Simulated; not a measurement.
# MnTeIr3: one candidate structure, part 2 of 4

Where does MnTeIr3 go from the start given, cubic perovskite type (Pm-3m, No. 221)?

DFT PBE, scalar-relativistic, plane waves, PAW.

## Step 3: Rough relaxation on the coarse mesh

File input.yaml:

```yaml
crystal:
  lattice:
    - [4.3387495823, 0.0, 0.0]
    - [0.0, 4.3387495823, 0.0]
    - [0.0, 0.0, 4.3387495823]
  atoms:
    - { symbol: Mn, position: [0.5, 0.5, 0.5] }
    - { symbol: Te, position: [0.0, 0.0, 0.0] }
    - { symbol: Ir, position: [0.0, 0.5, 0.5] }
    - { symbol: Ir, position: [0.5, 0.0, 0.5] }
    - { symbol: Ir, position: [0.5, 0.5, 0.0] }
basis:
  ecutwfc: 420
kpoints:
  mp_grid: { grid: [4, 4, 4] }
hamiltonian:
  xc: pbe
scf:
  occupations: { method: gaussian, width: 0.1 }
  lower_state_search: "off"
output:
  forces: true
  stress: true
  eigenvalues: true
relax:
  adjacent_minimum: "off"
  f_tol: 0.04
  max_steps: 70
  cell: { stress_tol: 0.4 }
```

Command:

```
> dft run input.yaml --threads 1 --pin off --max-ram 2560MiB --backend cpu --events-out ev --progress --plain --runs-dir out
```

The log of the run:

```text
Warning: RAYON_NUM_THREADS=1 ignored (pool sized by the plan → 1); use --threads N
Engine: dft, aarch64-unknown-linux-gnu
Pseudopotentials: kind: paw
Pseudopotential: Mn, paw, valence charge 15, recommended cutoff 420 eV (normal), Mn.paw
Pseudopotential: Te, paw, valence charge 16, recommended cutoff 420 eV (normal), Te.paw
Pseudopotential: Ir, paw, valence charge 17, recommended cutoff 420 eV (normal), Ir.paw
Functional definition: PBE
  parameter kappa = 0.804
  parameter beta = 0.06672455060314922
  exchange = pbe_x(kappa = kappa, mu = beta*pi^2/3)
  correlation = pbe_c(beta = beta)
Crystal: 5 atoms, lattice volume = 81.676 Å³
Basis set: ecut = 420 eV, 1575 PW (Γ), exchange–correlation on 60×60×60 points (8 copies of the dense FFT grid, shifted against one another)
Bands: 50, of which v1, the nominal top of the filled ones, is band 41 counted from 1 (40 counted from 0)
Symmetry: 48 space group operations
Space group: Pm-3m (ITA 221), of the structure as read, at distance tolerance 4.3e-5 Å
k-points: 10 of 64
Non-local potential: Mn, projectors of the file, l = 0: 3, l = 1: 2, l = 2: 3, l = 3: 1
Non-local potential: Te, projectors of the file, l = 0: 2, l = 1: 2, l = 2: 2, l = 3: 2
Non-local potential: Ir, projectors of the file, l = 0: 3, l = 1: 2, l = 2: 2, l = 3: 1
PAW form: soft (Blöchl's): semilocal exchange-correlation on the pseudo side does not see the compensation charge
PAW one-centre angular grid: Mn, 590 points (default); XC on 64 Gauss nodes
PAW one-centre angular grid: Te, 590 points (default); XC on 64 Gauss nodes
PAW one-centre angular grid: Ir, 590 points (default); XC on 64 Gauss nodes
Initial density: superposition of atomic densities (neutral atoms: chi_scale 0, normalization atom), corrected by the library's trained network
Initial wavefunctions: pseudopotential atomic-orbital guess
Functional: x = pbe(κ = 0.804, μ = 0.2195149727645171), c = pbe(β = 0.06672455060314922)
SCF iter   1: F=—  HF=-46677.722885 eV  |F-HF|=—  |Δ(HF+E_count)|=         —  Δρ=1.63e-2  dr2=2.98e-1  ethr=1.77e-3  ⟨swp⟩=6.3  Hψ=1782  notcnv=0
preconditioner: auto → Kerker (q_TF=auto, 2.730 Å⁻¹)  [metal: Δε(μ)=0.065 eV  Ē_g=6.359 eV  σ=0.100 eV  W_gap=0.35  n_scr=26 (ndim 8)  ℏωp=26.0 eV  f_vac=0.000  D(μ)=5.19/eV (n_scr^D=56)]
SCF iter   2: F=—  HF=-46677.701190 eV  |F-HF|=—  |Δ(HF+E_count)|=   2.17e-2  Δρ=8.21e-3  dr2=9.00e-2  ethr=3.63e-4  ⟨swp⟩=1.0  Hψ=580  notcnv=0
SCF iter   3: F=—  HF=-46677.690086 eV  |F-HF|=—  |Δ(HF+E_count)|=   1.11e-2  Δρ=1.03e-3  dr2=2.24e-3  ethr=1.10e-4  ⟨swp⟩=1.2  Hψ=485  notcnv=0
SCF iter   4: F=—  HF=-46677.689860 eV  |F-HF|=—  |Δ(HF+E_count)|=   2.26e-4  Δρ=3.97e-4  dr2=1.20e-4  ethr=2.73e-6  ⟨swp⟩=2.0  Hψ=663  notcnv=0
SCF iter   5: F=—  HF=-46677.689853 eV  |F-HF|=—  |Δ(HF+E_count)|=   7.44e-6  Δρ=6.61e-5  dr2=5.52e-6  ethr=1.47e-7  ⟨swp⟩=1.7  Hψ=541  notcnv=0
SCF iter   6: F=—  HF=-46677.689750 eV  |F-HF|=—  |Δ(HF+E_count)|=   1.02e-4  Δρ=2.18e-5  dr2=5.41e-7  ethr=6.73e-9  ⟨swp⟩=2.1  Hψ=762  notcnv=0
SCF iter   7: F=-46677.689750 eV  HF=-46677.689750 eV  |F-HF|=7.76e-8  |Δ(HF+E_count)|=   1.19e-7  Δρ=1.08e-5  dr2=9.44e-8  ethr=1.22e-10  ⟨swp⟩=7.6  Hψ=2127  notcnv=0
SCF 1 converged in 7 iterations: F = -46677.689750 eV  dr2 = 9.44e-8
relax step   1: F+E_penalty+E_count = -46677.68975002 eV  Δ(F+E_penalty+E_count) = +0.000e0 eV  max|allowed force component| = 6.134e-28 eV/Å  Δτ_max = 0.0000 Å  P = +27.504 GPa  Ω = 81.676 Å³  (7 SCF iters, dr2 threshold 1.00e-7 eV, accepted)
Crystal: 5 atoms, lattice volume = 94.213 Å³
Basis set: ecut = 420 eV, 1839 PW (Γ), exchange–correlation on 60×60×60 points (8 copies of the dense FFT grid, shifted against one another)
Initial density: handed on by an earlier stage of this run
Initial wavefunctions: those handed on with the density
SCF iter   1: F=—  HF=-46679.019323 eV  |F-HF|=—  |Δ(HF+E_count)|=         —  Δρ=7.75e-2  dr2=8.38e0  ethr=3.10e-3  ⟨swp⟩=5.9  Hψ=2092  notcnv=0
preconditioner: auto → Kerker (q_TF=auto, 2.666 Å⁻¹)  [metal: Δε(μ)=0.034 eV  Ē_g=5.500 eV  σ=0.100 eV  W_gap=0.19  n_scr=26 (ndim 8)  ℏωp=24.2 eV  f_vac=0.000  D(μ)=4.27/eV (n_scr^D=32)]
SCF iter   2: F=—  HF=-46678.693485 eV  |F-HF|=—  |Δ(HF+E_count)|=   3.26e-1  Δρ=4.20e-2  dr2=2.78e0  ethr=3.10e-3  ⟨swp⟩=2.0  Hψ=634  notcnv=0  defer=15
SCF iter   3: F=—  HF=-46678.502622 eV  |F-HF|=—  |Δ(HF+E_count)|=   1.91e-1  Δρ=3.91e-3  dr2=4.29e-2  ethr=3.10e-3  ⟨swp⟩=2.0  Hψ=538  notcnv=0  defer=15
SCF iter   4: F=—  HF=-46678.496585 eV  |F-HF|=—  |Δ(HF+E_count)|=   6.04e-3  Δρ=2.11e-3  dr2=4.55e-3  ethr=5.23e-5  ⟨swp⟩=2.1  Hψ=976  notcnv=0  defer=16
SCF iter   5: F=—  HF=-46678.496149 eV  |F-HF|=—  |Δ(HF+E_count)|=   4.36e-4  Δρ=4.01e-4  dr2=3.47e-4  ethr=5.55e-6  ⟨swp⟩=1.8  Hψ=561  notcnv=0  defer=16
SCF iter   6: F=—  HF=-46678.496024 eV  |F-HF|=—  |Δ(HF+E_count)|=   1.25e-4  Δρ=1.04e-4  dr2=1.28e-5  ethr=4.23e-7  ⟨swp⟩=1.9  Hψ=693  notcnv=0  defer=16
SCF iter   7: F=—  HF=-46678.496024 eV  |F-HF|=—  |Δ(HF+E_count)|=   1.74e-7  Δρ=5.69e-5  dr2=3.73e-6  ethr=1.56e-8  ⟨swp⟩=2.1  Hψ=707  notcnv=0  defer=16
SCF iter   8: F=-46678.496024 eV  HF=-46678.496024 eV  |F-HF|=8.65e-8  |Δ(HF+E_count)|=   2.08e-8  Δρ=1.40e-5  dr2=2.43e-7  ethr=6.10e-10  ⟨swp⟩=8.1  Hψ=2252  notcnv=0
SCF 2 converged in 8 iterations: F = -46678.496024 eV  dr2 = 2.43e-7
relax step   2: F+E_penalty+E_count = -46678.49602403 eV  Δ(F+E_penalty+E_count) = -8.063e-1 eV  max|allowed force component| = 1.107e-28 eV/Å  Δτ_max = 0.0000 Å  P = -2.872 GPa  Ω = 94.213 Å³  energy of the carried Pulay correction = -4.959e-3 eV  (8 SCF iters, dr2 threshold 5.00e-7 eV, accepted)
Crystal: 5 atoms, lattice volume = 92.866 Å³
iter 1 solved again at ethr=7.86e-5 eV; its pass at ethr=3.10e-3 eV (dr2=6.45e-2 eV) is discarded
SCF iter   1: F=—  HF=-46678.515601 eV  |F-HF|=—  |Δ(HF+E_count)|=         —  Δρ=6.88e-3  dr2=6.52e-2  ethr=7.86e-5  ⟨swp⟩=1.0  Hψ=2059  notcnv=0
preconditioner: auto → Kerker (q_TF=auto, 2.672 Å⁻¹)  [metal: Δε(μ)=0.011 eV  Ē_g=5.490 eV  σ=0.100 eV  W_gap=0.06  n_scr=26 (ndim 8)  ℏωp=24.4 eV  f_vac=0.000  D(μ)=5.54/eV (n_scr^D=56)]
SCF iter   2: F=—  HF=-46678.512903 eV  |F-HF|=—  |Δ(HF+E_count)|=   2.70e-3  Δρ=3.46e-3  dr2=1.95e-2  ethr=7.86e-5  ⟨swp⟩=1.0  Hψ=500  notcnv=0
SCF iter   3: F=—  HF=-46678.511497 eV  |F-HF|=—  |Δ(HF+E_count)|=   1.41e-3  Δρ=3.80e-4  dr2=4.59e-4  ethr=2.38e-5  ⟨swp⟩=1.0  Hψ=500  notcnv=0
SCF iter   4: F=—  HF=-46678.511314 eV  |F-HF|=—  |Δ(HF+E_count)|=   1.83e-4  Δρ=2.32e-4  dr2=4.98e-5  ethr=5.59e-7  ⟨swp⟩=2.0  Hψ=851  notcnv=0
SCF iter   5: F=—  HF=-46678.511309 eV  |F-HF|=—  |Δ(HF+E_count)|=   5.19e-6  Δρ=4.69e-5  dr2=3.85e-6  ethr=6.08e-8  ⟨swp⟩=2.0  Hψ=609  notcnv=0
SCF iter   6: F=-46678.511309 eV  HF=-46678.511309 eV  |F-HF|=4.26e-8  |Δ(HF+E_count)|=   3.78e-7  Δρ=9.33e-6  dr2=1.36e-7  ethr=6.10e-10  ⟨swp⟩=5.9  Hψ=2006  notcnv=0
SCF 3 converged in 6 iterations: F = -46678.511309 eV  dr2 = 1.36e-7
relax step   3: F+E_penalty+E_count = -46678.51130865 eV  Δ(F+E_penalty+E_count) = -1.528e-2 eV  max|allowed force component| = 3.482e-29 eV/Å  Δτ_max = 0.0000 Å  P = -0.615 GPa  Ω = 92.866 Å³  energy of the carried Pulay correction = -4.460e-3 eV  (6 SCF iters, dr2 threshold 5.00e-7 eV, accepted)
Crystal: 5 atoms, lattice volume = 92.506 Å³
iter 1 solved again at ethr=5.41e-6 eV; its pass at ethr=3.10e-3 eV (dr2=4.44e-3 eV) is discarded
SCF iter   1: F=—  HF=-46678.512539 eV  |F-HF|=—  |Δ(HF+E_count)|=         —  Δρ=1.88e-3  dr2=4.80e-3  ethr=5.41e-6  ⟨swp⟩=2.0  Hψ=1752  notcnv=0
preconditioner: auto → Kerker (q_TF=auto, 2.674 Å⁻¹)  [metal: Δε(μ)=0.012 eV  Ē_g=5.517 eV  σ=0.100 eV  W_gap=0.07  n_scr=26 (ndim 8)  ℏωp=24.4 eV  f_vac=0.000  D(μ)=5.30/eV (n_scr^D=56)]
SCF iter   2: F=—  HF=-46678.512340 eV  |F-HF|=—  |Δ(HF+E_count)|=   1.99e-4  Δρ=9.21e-4  dr2=1.41e-3  ethr=5.41e-6  ⟨swp⟩=1.0  Hψ=500  notcnv=0
SCF iter   3: F=—  HF=-46678.512233 eV  |F-HF|=—  |Δ(HF+E_count)|=   1.07e-4  Δρ=1.50e-4  dr2=5.32e-5  ethr=1.72e-6  ⟨swp⟩=1.1  Hψ=501  notcnv=0
SCF iter   4: F=—  HF=-46678.512113 eV  |F-HF|=—  |Δ(HF+E_count)|=   1.19e-4  Δρ=8.21e-5  dr2=6.31e-6  ethr=6.48e-8  ⟨swp⟩=2.0  Hψ=644  notcnv=0
iter 5 did not close the SCF: its close was put off for the readings that it lacked (scf_convergence_deferred on its scf_iter line)
SCF iter   5: F=-46678.512112 eV  HF=-46678.512113 eV  |F-HF|=2.90e-7  |Δ(HF+E_count)|=   6.96e-7  Δρ=1.38e-5  dr2=3.91e-7  ethr=7.70e-9  ⟨swp⟩=2.0  Hψ=725  notcnv=0
SCF iter   6: F=-46678.512113 eV  HF=-46678.512113 eV  |F-HF|=8.45e-9  |Δ(HF+E_count)|=   4.51e-8  Δρ=3.51e-6  dr2=1.85e-8  ethr=4.76e-10  ⟨swp⟩=3.0  Hψ=1830  notcnv=0
SCF 4 converged in 6 iterations: F = -46678.512113 eV  dr2 = 1.85e-8
relax step   4: F+E_penalty+E_count = -46678.51211273 eV  Δ(F+E_penalty+E_count) = -8.041e-4 eV  max|allowed force component| = 1.699e-28 eV/Å  Δτ_max = 0.0000 Å  P = +0.021 GPa  Ω = 92.506 Å³  energy of the carried Pulay correction = -4.326e-3 eV  (6 SCF iters, dr2 threshold 5.00e-7 eV, accepted)
Basis set: ecut = 420 eV, 1839 PW (Γ), exchange–correlation on 64×64×64 points (8 copies of the dense FFT grid, shifted against one another)
Initial wavefunctions: pseudopotential atomic-orbital guess (no wavefunctions were taken with the density)
iter 1 solved again at ethr=1.70e-7 eV; its pass at ethr=3.10e-3 eV (dr2=1.40e-4 eV) is discarded
SCF iter   1: F=—  HF=-46678.514968 eV  |F-HF|=—  |Δ(HF+E_count)|=         —  Δρ=7.26e-4  dr2=1.64e-5  ethr=1.70e-7  ⟨swp⟩=3.7  Hψ=3044  notcnv=0
preconditioner: auto → Kerker (q_TF=auto, 2.674 Å⁻¹)  [metal: Δε(μ)=0.012 eV  Ē_g=5.518 eV  σ=0.100 eV  W_gap=0.07  n_scr=26 (ndim 8)  ℏωp=24.4 eV  f_vac=0.000  D(μ)=5.24/eV (n_scr^D=56)]
SCF iter   2: F=—  HF=-46678.516048 eV  |F-HF|=—  |Δ(HF+E_count)|=   1.08e-3  Δρ=3.76e-4  dr2=7.48e-6  ethr=2.00e-8  ⟨swp⟩=2.4  Hψ=853  notcnv=0
SCF iter   3: F=—  HF=-46678.516429 eV  |F-HF|=—  |Δ(HF+E_count)|=   3.81e-4  Δρ=1.92e-5  dr2=3.86e-8  ethr=9.12e-9  ⟨swp⟩=1.1  Hψ=541  notcnv=0
SCF iter   4: F=—  HF=-46678.516430 eV  |F-HF|=—  |Δ(HF+E_count)|=   7.90e-7  Δρ=6.59e-6  dr2=3.91e-8  ethr=4.71e-11  ⟨swp⟩=2.0  Hψ=908  notcnv=0
SCF iter   5: F=—  HF=-46678.516430 eV  |F-HF|=—  |Δ(HF+E_count)|=   2.47e-9  Δρ=4.81e-6  dr2=1.98e-8  ethr=4.71e-11  ⟨swp⟩=1.0  Hψ=500  notcnv=0
SCF iter   6: F=-46678.516430 eV  HF=-46678.516430 eV  |F-HF|=1.08e-9  |Δ(HF+E_count)|=   7.71e-9  Δρ=1.15e-6  dr2=1.35e-9  ethr=3.90e-12  ⟨swp⟩=3.8  Hψ=1907  notcnv=0
SCF 5 converged in 6 iterations: F = -46678.516430 eV  dr2 = 1.35e-9
relax step   5: F+E_penalty+E_count = -46678.51642955 eV  Δ(F+E_penalty+E_count) = -4.317e-3 eV  max|allowed force component| = 2.184e-28 eV/Å  Δτ_max = 0.0000 Å  P = +0.060 GPa  Ω = 92.506 Å³  stress off target by 6.01e-2 GPa  SCF on the basis re-selected at this cell (its energy is not comparable with the rows above)  (6 SCF iters)
basis re-selected at this cell: Δ(F+E_penalty+E_count) = -4.317e-3 eV, ΔP = +0.039 GPa vs the last step (what re-selecting the basis moved, of the pressure what is left beyond the Pulay correction that the steps carried, after the strain that the cell walked since its last selection, with what the two solves' SCF thresholds leave and, on support functions, any second-order correction that the steps lacked; it is no measure of the basis error at this ecutwfc). The dense FFT grid was sized anew with the basis: this SCF ran on 32×32×32 points, the steps before it on 30×30×30, so part of this shift can come from that change (see relax.cell in the input reference). This SCF's stress stands 6.01e-2 GPa from its target on what of the cell is left free (relax.cell.stress_tol is 4.00e-1 GPa) and its largest allowed force component is 2.18e-28 eV/Å (relax.f_tol is 4.00e-2 eV/Å): within both
SCF converged after 6 iterations
Free energy (F): -46678.516430 eV
Harris-Foulkes:  -46678.516430 eV  (|F-HF|=1.08e-9)
Internal energy: -46678.490249 eV  (E = F + TS)
E sigma→0 (E₀):  -46678.503339 eV
Entropy (-TS):   -0.026181 eV (-5.236 meV/atom)
Fermi energy:    16.980997 eV
--- Per-component energies (eV) ---
  E_band       = -1002.531439
  E_kinetic    = 2359.111528
  E_local      = -7927.832532  (includes V_loc(G=0)·N_el)
  E_nonlocal   = 150.268574
  E_hartree    = 3466.033987
  E_xc         = -1039.003335
  E_vxc        = -1145.843522  (∫ρ·V_xc dr)
  E_paw        = -33630.409688  (= ΣΔE_a)
  E_vpaw       = -1370.301093  (= ΣTr[D̂ρ^β])
  E_aug_tail   = 0.000050  (compensation charges beyond the density's cutoff)
  E_ewald      = -10056.658832
  E_smearing   = -0.026181  (= −TS)
  E_closure    = -0.000000  (closes the sum)
  Σ components = -46678.516430   (vs F -46678.516430, Δ=0.00e0)
--- Forces (eV/Å), atoms counted from 1 ---
  atom   1  Mn     0.00000000     0.00000000    -0.00000000
  atom   2  Te    -0.00000000     0.00000000    -0.00000000
  atom   3  Ir    -0.00000000    -0.00000000     0.00000000
  atom   4  Ir     0.00000000    -0.00000000     0.00000000
  atom   5  Ir    -0.00000000    -0.00000000     0.00000000
  max |Σ_I F_I| component: 2.12e-28 eV/Å
--- Stress (GPa, compression-positive) ---
        0.060070      -0.000000       0.000000
       -0.000000       0.060070       0.000000
        0.000000       0.000000       0.060070
  P = ⅓ Tr σ = 0.0601 GPa (0.601 kbar)
--- Band table (eV; the first three rows and the last of 10) ---
  k-point 0: bands = ["-74.8280", "-74.8205", "-74.8205", "-62.8806", "-32.6720", "-32.6720", "-32.6720", "-31.5557", "-31.5557", "-31.5557", "-31.5417", "-31.5417", "-31.5417", "-31.1414", "-31.1414", "-31.1414", "-20.8281", "-20.8281", "-20.8254", "-20.8254", "-20.8254", "4.6417", "10.0673", "11.4547", "11.4547", "11.4547", "11.7439", "11.7439", "13.3854", "13.3854", "14.1456", "14.1456", "14.1456", "15.0006", "15.3620", "15.3620", "15.3620", "16.8231", "16.8231", "16.8231", "17.0514", "18.1093", "18.1093", "18.1093", "18.3722", "18.3722", "20.7085", "20.7085", "20.7085", "22.9128"]
  k-point 1: bands = ["-74.8270", "-74.8213", "-74.8205", "-62.8815", "-32.6697", "-32.6697", "-32.4825", "-31.5774", "-31.5536", "-31.5536", "-31.5436", "-31.5436", "-31.5420", "-31.3298", "-31.1446", "-31.1446", "-20.8280", "-20.8278", "-20.8254", "-20.8253", "-20.8253", "4.8865", "10.0233", "11.5170", "11.7198", "11.7198", "11.7824", "12.1215", "12.3219", "13.7367", "13.7367", "13.7962", "14.3036", "15.2197", "15.5261", "15.5261", "16.0193", "16.6069", "16.8012", "16.8012", "16.8240", "17.8411", "17.8411", "18.0667", "18.1107", "18.2527", "19.2802", "21.0572", "21.0572", "22.7768"]
  k-point 2: bands = ["-74.8255", "-74.8226", "-74.8205", "-62.8823", "-32.6674", "-32.6674", "-32.1500", "-31.7734", "-31.5489", "-31.5489", "-31.5481", "-31.5481", "-31.5422", "-31.4869", "-31.1478", "-31.1478", "-20.8279", "-20.8274", "-20.8254", "-20.8252", "-20.8252", "5.1821", "9.5619", "11.5833", "11.7942", "11.8153", "11.9935", "11.9935", "13.9795", "14.1124", "14.1124", "14.2339", "14.2339", "14.3637", "14.5342", "15.0756", "15.4025", "15.7772", "16.2504", "16.8248", "17.5074", "17.5074", "18.0850", "18.0850", "18.1122", "18.1698", "20.2320", "20.3466", "20.3466", "22.4416"]
  k-point 9: bands = ["-74.8226", "-74.8226", "-74.8226", "-62.8858", "-32.2096", "-32.1200", "-32.1200", "-31.7077", "-31.7077", "-31.7077", "-31.5859", "-31.5859", "-31.5859", "-31.5110", "-31.5110", "-31.5110", "-20.8271", "-20.8271", "-20.8257", "-20.8257", "-20.8257", "5.4402", "11.8087", "11.8087", "11.8087", "12.7210", "12.7210", "12.7210", "14.4284", "14.4284", "14.4284", "14.7002", "14.7002", "14.7002", "15.3311", "15.3311", "15.3796", "15.4626", "15.6423", "15.6423", "15.6423", "15.9243", "15.9243", "16.7771", "16.7771", "16.7771", "18.5596", "18.5596", "18.5596", "24.8797"]
--- Relaxed structure (4 steps of the walk, 4 accepted, 1 SCFs on fresh bases) ---
  F+E_penalty+E_count = -46678.51642955 eV   max|allowed force component| = 2.184e-28 eV/Å   (the final SCF, on the basis selected at the relaxed cell)
  cell:  # Å, volume = 92.5056 Å³
    - [4.522611554834489, -9.629649721936178e-35, -1.0271626370065257e-33]
    - [-9.629649721936178e-35, 4.522611554834489, 0.0]
    - [-1.5407439555097887e-33, 0.0, 4.522611554834489]
  atoms:
    - { symbol: Mn, position: [0.49999999999999994, 0.49999999999999994, 0.49999999999999994] }
    - { symbol: Te, position: [2.8941663949968025e-33, 1.242893543860206e-34, 2.249045460326166e-34] }
    - { symbol: Ir, position: [-2.4917056284134127e-33, 0.49999999999999994, 0.49999999999999994] }
    - { symbol: Ir, position: [0.49999999999999994, 1.8347476123729667e-34, 0.49999999999999994] }
    - { symbol: Ir, position: [0.49999999999999994, 0.49999999999999994, 1.657191391818855e-34] }
```

It took 11 s on 1 thread of Arm Neoverse V2, shared host; peak memory 0.39 GiB.

Step by step:

| step | E - E(step 1) (eV/cell) | largest force component (eV/Å) | pressure (GPa) | volume (Å³) |
| --- | --- | --- | --- | --- |
| 1 | 0.0000 | 0.0000 | 27.50 | 81.68 |
| 2 | -0.8063 | 0.0000 | -2.87 | 94.21 |
| 3 | -0.8216 | 0.0000 | -0.61 | 92.87 |
| 4 | -0.8224 | 0.0000 | 0.02 | 92.51 |
| 5 | -0.8267 | 0.0000 | 0.06 | 92.51 |

Step 1 is the start. Step 5 repeats the geometry before it on a plane-wave basis chosen anew for that cell, so its energy need not be comparable with the rows above.

|  | before | after | change |
| --- | --- | --- | --- |
| a (Å) | 4.339 | 4.523 | +4.2 % |
| b (Å) | 4.339 | 4.523 | +4.2 % |
| c (Å) | 4.339 | 4.523 | +4.2 % |
| volume (Å³/atom) | 16.34 | 18.50 | +13.3 % |
| shortest distance (Å) | 2.169 | 2.261 | +4.2 % |
| space group (0.01 Å) | Pm-3m | Pm-3m | same |

The run keeps the 48 symmetry operations of the start, so it could not have lowered the symmetry.

(Part 2 of 4 ends here.)
